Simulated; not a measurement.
# WNH₂+ (singlet): wave-function methods side by side at a displaced geometry (v2), def2-SVP

The task here is to estimate one member of a computed series from the others.

Method: def2-SVP, core rule «outside noble gas», up to 5 orbitals frozen; program: unnamed code, Gaussian basis.

The runs, in order: UHF; CCSD(T) on RHF; CCSD(T) on UHF; CISD; CCSDT(Q) on RHF.

12 further runs of the same task are left out: 1 for a known fault of the program, 5 that didn't finish, 6 set aside as unsound or not needed.

## What is computed

The geometry is a PBE0/def2-TZVP stationary point (not a proven minimum) with its atoms shifted at random (size 0.100 Å). No spin-orbit coupling is included. Elements past krypton take def2 core potentials.

4 atoms, charge 1, spin multiplicity 1.

Atoms are counted from 1 here; the program's logs count them from 0.

Bond lengths: W1–N2 1.804 Å, W1–H3 2.383 Å, N2–H3 1.009 Å, N2–H4 1.088 Å. Angles: N2–W1–H3 23.0°, W1–N2–H3 112.7°, W1–N2–H4 129.3°, H3–N2–H4 114.6°, W1–H3–N2 44.3°.

Set-up of the first run:

Input file in.yaml:

```yaml
crystal:
  periodic: [false, false, false]
  atoms:
    - {symbol: W, position_ang: [0.012026, -0.000066, 0.149576]}
    - {symbol: N, position_ang: [-0.152848, -0.006104, -1.646685]}
    - {symbol: H, position_ang: [-0.076228, 0.916593, -2.047870]}
    - {symbol: H, position_ang: [0.006881, -0.819812, -2.350550]}
basis:
  gaussian: {orbitals: def2-SVP}
total_charge: 1
magnetization: {spin_polarized: true, initial_magnetization: 0}
hamiltonian: {xc: hf}
output: {orbitals: {seedname: orbitals}}
```

The run is started by

```console
$ dft run in.yaml --threads 1 --pin off --events-out ev --progress --plain --max-ram 2393MiB
```

Among the steps run: UHF; CCSD(T) on RHF; CCSD(T) on UHF; CISD; CCSDT(Q) on RHF.

One of the session's tables, all rows but one given; the rest of the session is left out.

```
   method  from RCCSDT(Q) (kcal/mol)
      RHF                    +207.49
      UHF                          ?
     RMP2                     +28.90
     UMP2                      +0.62
    RCCSD                     +15.87
    UCCSD                     -24.87
 RCCSD(T)                      +5.83
 UCCSD(T)                     -45.94
   RCCSDT                      +1.61
RCCSDT(Q)                          0
```

Estimate the missing values for UHF.

As computed: from RCCSDT(Q) (kcal/mol): +167.97. In the column «from RCCSDT(Q) (kcal/mol)» it lies between RMP2 (+28.90) and RHF (+207.49).

Not comparable, so not listed: CISD (they don't share determinant, frozen orbitals or solution with the rows shown, or repeat one).

The program flags UCCSD(T) as in doubt (see the logs), so those rows may rest on another solution; read them beside their warnings.

Caveats from the session: The determinant is far from a pure spin state, so its energy mixes those of several spin states (harmless only where they are near-degenerate, as at dissociation). The program flags UCCSD(T) as in doubt, so those rows may rest on another solution; read them beside their warnings. Warnings: restricted reference is unstable; spin contamination; coupled cluster took another determinant than the lowest; large T1 diagnostic. Restricted and unrestricted rows rest on different reference determinants; where their highest levels disagree by more than a few hundredths of an eV, they describe different states and don't form one ladder. Warnings in the runs' records: other amplitudes.

Time and hardware: 5 timed runs behind this (inputs of 4 atoms) took 4.4 s to 2 min of wall time each (median 17 s), on one thread of Arm Neoverse V2. Of these: CCSD(T)/def2-SVP (2 runs), 17 to 97 s each; CCSDT(Q)/def2-SVP, 2 min. Each time covers all that its run computed. The hosts were shared, so the times are rough. The program was a development build.
